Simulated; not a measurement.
# ZnGaCl4: one candidate structure, part 2 of 2

Where does ZnGaCl4 go from the start given, HoCdCu4 type (F-43m, No. 216)?

DFT PBE, scalar-relativistic, plane waves, PAW.

## Step 4: The relaxation

Contents of input.yaml:

```yaml
crystal:
  lattice:
    - [0.0, 4.2118746084, 4.2118746084]
    - [4.2118746084, 0.0, 4.2118746084]
    - [4.2118746084, 4.2118746084, 0.0]
  atoms:
    - { symbol: Zn, position: [0.75, 0.75, 0.75] }
    - { symbol: Ga, position: [0.0, 0.0, 0.0] }
    - { symbol: Cl, position: [0.8727638639, 0.3757453787, 0.3757453787] }
    - { symbol: Cl, position: [0.3757453787, 0.3757453787, 0.3757453787] }
    - { symbol: Cl, position: [0.3757453787, 0.8727638639, 0.3757453787] }
    - { symbol: Cl, position: [0.3757453787, 0.3757453787, 0.8727638639] }
basis:
  ecutwfc: 420
kpoints:
  mp_grid: { grid: [8, 8, 8] }
hamiltonian:
  xc: pbe
scf:
  occupations: { method: gaussian, width: 0.1 }
output:
  forces: true
  stress: true
  eigenvalues: true
relax:
  adjacent_minimum: "off"
  f_tol: 0.01
  max_steps: 80
  cell: { stress_tol: 0.05 }
```

Command:

```bash
dft run input.yaml --threads 1 --pin off --max-ram 2560MiB --backend cpu --events-out ev --progress --plain --runs-dir out
```

Standard output:

```text
Warning: RAYON_NUM_THREADS=1 ignored (pool sized by the plan → 1); use --threads N
Engine: dft, aarch64-unknown-linux-gnu
Pseudopotentials: kind: paw
Pseudopotential: Zn, paw, valence charge 12, recommended cutoff 420 eV (normal), Zn.paw
Pseudopotential: Ga, paw, valence charge 13, recommended cutoff 420 eV (normal), Ga.paw
Pseudopotential: Cl, paw, valence charge 7, recommended cutoff 420 eV (normal), Cl.paw
Functional definition: PBE
  parameter kappa = 0.804
  parameter beta = 0.06672455060314922
  exchange = pbe_x(kappa = kappa, mu = beta*pi^2/3)
  correlation = pbe_c(beta = beta)
Crystal: 6 atoms, lattice volume = 149.436 Å³
Basis set: ecut = 420 eV, 2891 PW (Γ), exchange–correlation on 80×80×80 points (8 copies of the dense FFT grid, shifted against one another)
Bands: 33, of which v1, the nominal top of the filled ones, is band 27 counted from 1 (26 counted from 0)
Symmetry: 24 space group operations
Space group: F-43m (ITA 216), of the structure as read, at distance tolerance 5.3e-5 Å
k-points: 29 of 512 (time reversal used)
Non-local potential: Zn, projectors of the file, l = 0: 2, l = 1: 2, l = 2: 3, l = 3: 1
Non-local potential: Ga, projectors of the file, l = 0: 2, l = 1: 2, l = 2: 3, l = 3: 1
Non-local potential: Cl, projectors of the file, l = 0: 2, l = 1: 2, l = 2: 2
PAW form: soft (Blöchl's): semilocal exchange-correlation on the pseudo side does not see the compensation charge
PAW one-centre angular grid: Zn, 590 points (default); XC on 64 Gauss nodes
PAW one-centre angular grid: Ga, 590 points (default); XC on 64 Gauss nodes
PAW one-centre angular grid: Cl, 110 points (default); XC on 64 Gauss nodes
Initial density: superposition of atomic densities (neutral atoms: chi_scale 0, normalization atom), corrected by the library's trained network
Initial wavefunctions: pseudopotential atomic-orbital guess
Functional: x = pbe(κ = 0.804, μ = 0.2195149727645171), c = pbe(β = 0.06672455060314922)
SCF iter   1: F=—  HF=-11418.059464 eV  |F-HF|=—  |Δ(HF+E_count)|=         —  Δρ=2.03e-3  dr2=8.32e-3  ethr=1.77e-3  ⟨swp⟩=9.4  Hψ=4218  notcnv=0
preconditioner: auto → Kerker (q_TF=auto, 2.295 Å⁻¹)  [metal: Δε(μ)=0.006 eV  Ē_g=10.339 eV  σ=0.100 eV  W_gap=0.04  n_scr=26 (ndim 8)  ℏωp=22.1 eV  f_vac=0.000  D(μ)=12.76/eV (n_scr^D=168)]
SCF iter   2: F=—  HF=-11418.058189 eV  |F-HF|=—  |Δ(HF+E_count)|=   1.28e-3  Δρ=1.01e-3  dr2=4.29e-3  ethr=1.57e-5  ⟨swp⟩=2.0  Hψ=1414  notcnv=0
SCF iter   3: F=—  HF=-11418.057962 eV  |F-HF|=—  |Δ(HF+E_count)|=   2.27e-4  Δρ=9.37e-4  dr2=1.53e-3  ethr=8.10e-6  ⟨swp⟩=2.0  Hψ=1312  notcnv=0  defer=2
SCF iter   4: F=—  HF=-11418.057313 eV  |F-HF|=—  |Δ(HF+E_count)|=   6.49e-4  Δρ=3.12e-4  dr2=3.95e-4  ethr=2.89e-6  ⟨swp⟩=2.0  Hψ=1165  notcnv=0  defer=1
SCF iter   5: F=—  HF=-11418.057202 eV  |F-HF|=—  |Δ(HF+E_count)|=   1.11e-4  Δρ=1.36e-4  dr2=2.79e-5  ethr=7.46e-7  ⟨swp⟩=2.0  Hψ=1240  notcnv=0  defer=2
SCF iter   6: F=—  HF=-11418.057202 eV  |F-HF|=—  |Δ(HF+E_count)|=   2.36e-7  Δρ=4.17e-5  dr2=3.57e-6  ethr=5.27e-8  ⟨swp⟩=2.1  Hψ=1471  notcnv=0  defer=2
SCF iter   7: F=—  HF=-11418.057203 eV  |F-HF|=—  |Δ(HF+E_count)|=   1.20e-6  Δρ=1.21e-5  dr2=2.85e-7  ethr=6.73e-9  ⟨swp⟩=2.6  Hψ=1643  notcnv=0  defer=2
SCF iter   8: F=—  HF=-11418.057203 eV  |F-HF|=—  |Δ(HF+E_count)|=   7.50e-9  Δρ=7.55e-6  dr2=5.24e-8  ethr=1.89e-10  ⟨swp⟩=8.2  Hψ=4205  notcnv=0
SCF iter   9: F=-11418.057203 eV  HF=-11418.057203 eV  |F-HF|=6.22e-10  |Δ(HF+E_count)|=   4.95e-8  Δρ=2.13e-6  dr2=6.90e-9  ethr=9.89e-11  ⟨swp⟩=4.0  Hψ=2746  notcnv=0
SCF 1 converged in 9 iterations: F = -11418.057203 eV  dr2 = 6.90e-9
relax step   1: F+E_penalty+E_count = -11418.05720335 eV  Δ(F+E_penalty+E_count) = +0.000e0 eV  max|allowed force component| = 6.334e-2 eV/Å  Δτ_max = 0.0000 Å  P = +0.530 GPa  Ω = 149.436 Å³  (9 SCF iters, dr2 threshold 1.00e-7 eV, accepted)
Crystal: 6 atoms, lattice volume = 151.370 Å³
Initial density: handed on by an earlier stage of this run
Initial wavefunctions: those handed on with the density
iter 1 solved again at ethr=4.43e-5 eV; its pass at ethr=3.10e-3 eV (dr2=2.35e-2 eV) is discarded
SCF iter   1: F=—  HF=-11418.067077 eV  |F-HF|=—  |Δ(HF+E_count)|=         —  Δρ=2.17e-3  dr2=2.33e-2  ethr=4.43e-5  ⟨swp⟩=1.1  Hψ=3898  notcnv=0
preconditioner: auto → Kerker (q_TF=auto, 2.291 Å⁻¹)  [metal: Δε(μ)=0.014 eV  Ē_g=10.285 eV  σ=0.100 eV  W_gap=0.08  n_scr=26 (ndim 8)  ℏωp=22.0 eV  f_vac=0.000  D(μ)=12.86/eV (n_scr^D=168)]
SCF iter   2: F=—  HF=-11418.065120 eV  |F-HF|=—  |Δ(HF+E_count)|=   1.96e-3  Δρ=9.75e-4  dr2=5.25e-3  ethr=4.40e-5  ⟨swp⟩=1.0  Hψ=957  notcnv=0
SCF iter   3: F=—  HF=-11418.064532 eV  |F-HF|=—  |Δ(HF+E_count)|=   5.88e-4  Δρ=4.53e-4  dr2=7.01e-4  ethr=9.90e-6  ⟨swp⟩=1.4  Hψ=996  notcnv=0
SCF iter   4: F=—  HF=-11418.064393 eV  |F-HF|=—  |Δ(HF+E_count)|=   1.38e-4  Δρ=2.58e-4  dr2=1.01e-4  ethr=1.32e-6  ⟨swp⟩=2.2  Hψ=1304  notcnv=0
SCF iter   5: F=—  HF=-11418.064368 eV  |F-HF|=—  |Δ(HF+E_count)|=   2.54e-5  Δρ=7.05e-5  dr2=1.15e-5  ethr=1.91e-7  ⟨swp⟩=2.1  Hψ=1443  notcnv=0
SCF iter   6: F=—  HF=-11418.064369 eV  |F-HF|=—  |Δ(HF+E_count)|=   8.08e-7  Δρ=3.91e-5  dr2=4.03e-6  ethr=2.16e-8  ⟨swp⟩=3.0  Hψ=1753  notcnv=0
SCF iter   7: F=—  HF=-11418.064367 eV  |F-HF|=—  |Δ(HF+E_count)|=   1.56e-6  Δρ=1.64e-5  dr2=8.76e-7  ethr=7.60e-9  ⟨swp⟩=2.0  Hψ=1586  notcnv=0
SCF iter   8: F=-11418.064367 eV  HF=-11418.064367 eV  |F-HF|=3.90e-8  |Δ(HF+E_count)|=   1.47e-7  Δρ=5.35e-6  dr2=8.60e-8  ethr=1.13e-9  ⟨swp⟩=5.1  Hψ=3582  notcnv=0
SCF 2 converged in 8 iterations: F = -11418.064367 eV  dr2 = 8.60e-8
relax step   2: F+E_penalty+E_count = -11418.06436691 eV  Δ(F+E_penalty+E_count) = -7.164e-3 eV  max|allowed force component| = 4.340e-3 eV/Å  Δτ_max = 0.0133 Å  P = +0.246 GPa  Ω = 151.370 Å³  energy of the carried Pulay correction = -1.673e-4 eV  (8 SCF iters, dr2 threshold 6.00e-7 eV, accepted)
Crystal: 6 atoms, lattice volume = 152.803 Å³
Basis set: ecut = 420 eV, 2975 PW (Γ), exchange–correlation on 80×80×80 points (8 copies of the dense FFT grid, shifted against one another)
iter 1 solved again at ethr=1.72e-5 eV; its pass at ethr=3.10e-3 eV (dr2=9.09e-3 eV) is discarded
SCF iter   1: F=—  HF=-11418.066515 eV  |F-HF|=—  |Δ(HF+E_count)|=         —  Δρ=1.31e-3  dr2=9.01e-3  ethr=1.72e-5  ⟨swp⟩=1.1  Hψ=3845  notcnv=0
preconditioner: auto → Kerker (q_TF=auto, 2.287 Å⁻¹)  [metal: Δε(μ)=0.011 eV  Ē_g=10.264 eV  σ=0.100 eV  W_gap=0.06  n_scr=26 (ndim 8)  ℏωp=21.9 eV  f_vac=0.000  D(μ)=13.03/eV (n_scr^D=168)]
SCF iter   2: F=—  HF=-11418.065774 eV  |F-HF|=—  |Δ(HF+E_count)|=   7.41e-4  Δρ=5.49e-4  dr2=1.84e-3  ethr=1.70e-5  ⟨swp⟩=1.0  Hψ=957  notcnv=0
SCF iter   3: F=—  HF=-11418.065586 eV  |F-HF|=—  |Δ(HF+E_count)|=   1.88e-4  Δρ=2.89e-4  dr2=2.88e-4  ethr=3.47e-6  ⟨swp⟩=2.0  Hψ=1102  notcnv=0
SCF iter   4: F=—  HF=-11418.065529 eV  |F-HF|=—  |Δ(HF+E_count)|=   5.77e-5  Δρ=1.62e-4  dr2=4.88e-5  ethr=5.44e-7  ⟨swp⟩=2.0  Hψ=1140  notcnv=0
SCF iter   5: F=—  HF=-11418.065522 eV  |F-HF|=—  |Δ(HF+E_count)|=   6.57e-6  Δρ=4.64e-5  dr2=7.10e-6  ethr=9.22e-8  ⟨swp⟩=2.0  Hψ=1437  notcnv=0
SCF iter   6: F=—  HF=-11418.065521 eV  |F-HF|=—  |Δ(HF+E_count)|=   1.43e-6  Δρ=2.01e-5  dr2=1.84e-6  ethr=1.34e-8  ⟨swp⟩=2.2  Hψ=1503  notcnv=0
SCF iter   7: F=—  HF=-11418.065521 eV  |F-HF|=—  |Δ(HF+E_count)|=   2.03e-7  Δρ=1.51e-5  dr2=2.72e-7  ethr=3.47e-9  ⟨swp⟩=2.0  Hψ=1645  notcnv=0
SCF iter   8: F=-11418.065520 eV  HF=-11418.065520 eV  |F-HF|=2.04e-8  |Δ(HF+E_count)|=   2.41e-7  Δρ=4.01e-6  dr2=3.10e-8  ethr=2.85e-10  ⟨swp⟩=5.0  Hψ=4009  notcnv=0
SCF 3 converged in 8 iterations: F = -11418.065520 eV  dr2 = 3.10e-8
relax step   3: F+E_penalty+E_count = -11418.06552029 eV  Δ(F+E_penalty+E_count) = -1.153e-3 eV  max|allowed force component| = 3.414e-3 eV/Å  Δτ_max = 0.0002 Å  P = +0.042 GPa  Ω = 152.803 Å³  energy of the carried Pulay correction = -2.900e-4 eV  (8 SCF iters, dr2 threshold 1.51e-7 eV, accepted)
Basis set: ecut = 420 eV, 2975 PW (Γ), exchange–correlation on 90×90×90 points (8 copies of the dense FFT grid, shifted against one another)
Initial wavefunctions: pseudopotential atomic-orbital guess (no wavefunctions were taken with the density)
iter 1 solved again at ethr=2.48e-6 eV; its pass at ethr=3.10e-3 eV (dr2=1.31e-3 eV) is discarded
SCF iter   1: F=—  HF=-11418.064121 eV  |F-HF|=—  |Δ(HF+E_count)|=         —  Δρ=2.28e-4  dr2=1.91e-6  ethr=2.48e-6  ⟨swp⟩=2.7  Hψ=5939  notcnv=0
eigensolver tolerance schedule: the retry pair's looser diagonalisation over-reported the residual by 686.83 of it (diagonalisation noise at 1.22 of the residual, at the tolerance the schedule requests for it); recorded, not acted on — ethr = c·dr2/N_el stays at c = 1.0e-1
preconditioner: auto → Kerker (q_TF=auto, 2.287 Å⁻¹)  [metal: Δε(μ)=0.009 eV  Ē_g=10.284 eV  σ=0.100 eV  W_gap=0.05  n_scr=26 (ndim 8)  ℏωp=21.9 eV  f_vac=0.000  D(μ)=12.96/eV (n_scr^D=168)]
SCF iter   2: F=—  HF=-11418.065392 eV  |F-HF|=—  |Δ(HF+E_count)|=   1.27e-3  Δρ=1.17e-4  dr2=1.07e-6  ethr=3.60e-9  ⟨swp⟩=2.0  Hψ=1700  notcnv=0
SCF iter   3: F=—  HF=-11418.065735 eV  |F-HF|=—  |Δ(HF+E_count)|=   3.43e-4  Δρ=4.63e-5  dr2=9.95e-8  ethr=2.01e-9  ⟨swp⟩=2.0  Hψ=1388  notcnv=0
SCF iter   4: F=—  HF=-11418.065801 eV  |F-HF|=—  |Δ(HF+E_count)|=   6.53e-5  Δρ=2.71e-6  dr2=7.48e-9  ethr=1.88e-10  ⟨swp⟩=2.0  Hψ=1456  notcnv=0
SCF iter   5: F=—  HF=-11418.065801 eV  |F-HF|=—  |Δ(HF+E_count)|=   1.52e-8  Δρ=9.29e-7  dr2=1.12e-9  ethr=1.41e-11  ⟨swp⟩=2.0  Hψ=1561  notcnv=0
SCF iter   6: F=—  HF=-11418.065801 eV  |F-HF|=—  |Δ(HF+E_count)|=   1.41e-9  Δρ=5.32e-7  dr2=3.14e-10  ethr=2.10e-12  ⟨swp⟩=2.0  Hψ=1453  notcnv=0
SCF iter   7: F=—  HF=-11418.065801 eV  |F-HF|=—  |Δ(HF+E_count)|=  7.66e-10  Δρ=3.38e-7  dr2=1.31e-10  ethr=1.00e-12  ⟨swp⟩=2.0  Hψ=1350  notcnv=0
SCF iter   8: F=-11418.065801 eV  HF=-11418.065801 eV  |F-HF|=1.46e-11  |Δ(HF+E_count)|=   2.23e-9  Δρ=9.08e-8  dr2=2.87e-11  ethr=1.00e-12  ⟨swp⟩=4.0  Hψ=2954  notcnv=0
SCF 4 converged in 8 iterations: F = -11418.065801 eV  dr2 = 2.87e-11
relax step   4: F+E_penalty+E_count = -11418.06580062 eV  Δ(F+E_penalty+E_count) = -2.803e-4 eV  max|allowed force component| = 3.401e-3 eV/Å  Δτ_max = 0.0000 Å  P = +0.042 GPa  Ω = 152.803 Å³  stress off target by 4.18e-2 GPa  SCF on the basis re-selected at this cell (its energy is not comparable with the rows above)  (8 SCF iters)
basis re-selected at this cell: Δ(F+E_penalty+E_count) = -2.803e-4 eV, ΔP = -0.001 GPa vs the last step (what re-selecting the basis moved, of the pressure what is left beyond the Pulay correction that the steps carried, after the strain that the cell walked since its last selection, with what the two solves' SCF thresholds leave and, on support functions, any second-order correction that the steps lacked; it is no measure of the basis error at this ecutwfc). The dense FFT grid was sized anew with the basis: this SCF ran on 45×45×45 points, the steps before it on 40×40×40, so part of this shift can come from that change (see relax.cell in the input reference). This SCF's stress stands 4.18e-2 GPa from its target on what of the cell is left free (relax.cell.stress_tol is 5.00e-2 GPa) and its largest allowed force component is 3.40e-3 eV/Å (relax.f_tol is 1.00e-2 eV/Å): within both
SCF converged after 8 iterations
Free energy (F): -11418.065801 eV
Harris-Foulkes:  -11418.065801 eV  (|F-HF|=1.46e-11)
Internal energy: -11418.001013 eV  (E = F + TS)
E sigma→0 (E₀):  -11418.033407 eV
Entropy (-TS):   -0.064787 eV (-10.798 meV/atom)
Fermi energy:    3.103387 eV
--- Per-component energies (eV) ---
  E_band       = -202.738255
  E_kinetic    = 877.206207
  E_local      = -4938.757990  (includes V_loc(G=0)·N_el)
  E_nonlocal   = 1149.869993
  E_hartree    = 2039.537946
  E_xc         = -626.885862
  E_vxc        = -586.350394  (∫ρ·V_xc dr)
  E_paw        = -6446.115699  (= ΣΔE_a)
  E_vpaw       = -783.781737  (= ΣTr[D̂ρ^β])
  E_aug_tail   = -0.000103  (compensation charges beyond the density's cutoff)
  E_ewald      = -3472.855505
  E_smearing   = -0.064787  (= −TS)
  E_closure    = -0.000000  (closes the sum)
  Σ components = -11418.065801   (vs F -11418.065801, Δ=0.00e0)
--- Forces (eV/Å), atoms counted from 1 ---
  atom   1  Zn     0.00000000    -0.00000000    -0.00000000
  atom   2  Ga    -0.00000000     0.00000000     0.00000000
  atom   3  Cl    -0.00340073     0.00340073     0.00340073
  atom   4  Cl    -0.00340073    -0.00340073    -0.00340073
  atom   5  Cl     0.00340073    -0.00340073     0.00340073
  atom   6  Cl     0.00340073     0.00340073    -0.00340073
  max |Σ_I F_I| component: 2.86e-17 eV/Å
--- Stress (GPa, compression-positive) ---
        0.041754       0.000000       0.000000
        0.000000       0.041754      -0.000000
        0.000000      -0.000000       0.041754
  P = ⅓ Tr σ = 0.0418 GPa (0.418 kbar)
--- Band table (eV; the first three rows and the last of 29) ---
  k-point 0: bands = ["-11.9384", "-11.2626", "-11.2626", "-11.2626", "-11.2585", "-11.2585", "-10.3945", "-10.3945", "-10.3945", "-2.6029", "-2.6029", "-2.6029", "-2.6006", "-2.6006", "-1.9817", "-0.8859", "-0.4824", "-0.4824", "-0.4824", "0.4105", "0.4105", "2.7529", "2.7529", "2.7529", "2.8168", "3.3495", "3.3495", "3.3495", "5.5849", "5.5849", "5.5849", "9.6047", "9.6047"]
  k-point 1: bands = ["-11.9029", "-11.2626", "-11.2626", "-11.2626", "-11.2587", "-11.2587", "-10.4518", "-10.3959", "-10.3959", "-2.6051", "-2.6051", "-2.6044", "-2.5958", "-2.5958", "-1.8735", "-1.1138", "-0.4270", "-0.4270", "-0.1827", "0.4080", "0.4080", "2.6320", "2.6320", "2.6626", "2.7546", "3.1440", "3.3213", "3.3213", "5.7080", "5.7080", "5.9303", "9.1555", "9.5365"]
  k-point 2: bands = ["-11.8045", "-11.2625", "-11.2625", "-11.2625", "-11.2591", "-11.2591", "-10.6015", "-10.3995", "-10.3995", "-2.6053", "-2.6038", "-2.6038", "-2.5907", "-2.5907", "-1.6507", "-1.2985", "-0.3060", "-0.3060", "0.2332", "0.4592", "0.4592", "2.2696", "2.2696", "2.2935", "2.7587", "2.7887", "3.2901", "3.2901", "6.0214", "6.0214", "6.5288", "8.5578", "9.3952"]
  k-point 28: bands = ["-11.3602", "-11.2886", "-11.2607", "-11.2604", "-11.2601", "-11.2170", "-11.1501", "-10.4253", "-10.4234", "-2.6186", "-2.5928", "-2.5907", "-2.5883", "-2.5817", "-1.5526", "-0.5813", "-0.3820", "-0.2950", "0.9007", "0.9397", "1.0604", "1.0920", "1.4091", "2.1078", "2.1268", "2.7739", "2.8432", "3.2479", "6.0375", "6.2211", "7.3137", "8.8971", "9.1789"]
--- Relaxed structure (3 steps of the walk, 3 accepted, 1 SCFs on fresh bases) ---
  F+E_penalty+E_count = -11418.06580062 eV   max|allowed force component| = 3.401e-3 eV/Å   (the final SCF, on the basis selected at the relaxed cell)
  cell:  # Å, volume = 152.8034 Å³
    - [1.1209818472370299e-33, 4.243273554020718, 4.243273554020718]
    - [4.243273554020718, 1.019074406579122e-34, 4.243273554020718]
    - [4.243273554020718, 4.243273554020718, -3.464852982369e-33]
  atoms:
    - { symbol: Zn, position: [0.75, 0.75, 0.75] }
    - { symbol: Ga, position: [-5.336010594662853e-20, -8.660961919980564e-20, 5.3360105946628425e-20] }
    - { symbol: Cl, position: [0.8699935828644663, 0.3766688057118446, 0.3766688057118446] }
    - { symbol: Cl, position: [0.3766688057118446, 0.3766688057118446, 0.3766688057118446] }
    - { symbol: Cl, position: [0.3766688057118446, 0.8699935828644663, 0.3766688057118446] }
    - { symbol: Cl, position: [0.3766688057118446, 0.3766688057118446, 0.8699935828644663] }
```

Wall time 77 s (1 thread of Arm Neoverse V1, shared host); peak memory 0.46 GiB.

Step by step:

```
step  E - E(step 1) (eV/cell)  largest force component (eV/Å)  pressure (GPa)  volume (Å³)
   1                   0.0000                          0.0633            0.53       149.44
   2                  -0.0072                          0.0043            0.25       151.37
   3                  -0.0083                          0.0034            0.04       152.80
   4                  -0.0086                          0.0034            0.04       152.80
```

Step 1 is the start. Step 4 repeats the geometry before it on a plane-wave basis chosen anew for that cell, so its energy need not be comparable with the rows above.

Lengths and angles in the start's conventional setting:

|  | before | after | change |
| --- | --- | --- | --- |
| a (Å) | 8.424 | 8.487 | +0.7 % |
| b (Å) | 8.424 | 8.487 | +0.7 % |
| c (Å) | 8.424 | 8.487 | +0.7 % |
| volume (Å³/atom) | 24.91 | 25.47 | +2.3 % |
| shortest distance (Å) | 2.960 | 2.960 | 0.0 % |
| space group (0.01 Å) | F-43m | F-43m | same |

Forces and stress were held to the start's 24 operations: a distortion of lower symmetry was not tested.

## Step 5: Results

What follows sums up all 2 parts. Changes of volume or cell count from the first structure of part 1.

Formation energies count from the elements, computed with the same settings in runs not shown here.

| quantity | value |
| --- | --- |
| cell (conventional) | a = 8.487 Å, b = 8.487 Å, c = 8.487 Å, α = 90.00°, β = 90.00°, γ = 90.00° |
| space group | F-43m (No. 216) |
| volume | 25.47 Å³/atom |
| gap on the mesh | none (metal) |
| formation energy from the elements | +0.299 eV/atom |

In words: The space group stayed F-43m, and from the first guess the volume went from 21.05 to 25.47 Å³/atom. The formation energy of +0.30 eV/atom is positive, so the elements lie lower than this structure; another structure of the compound can lie lower. The final runs have no spin polarisation, so a magnetic state may lie lower.
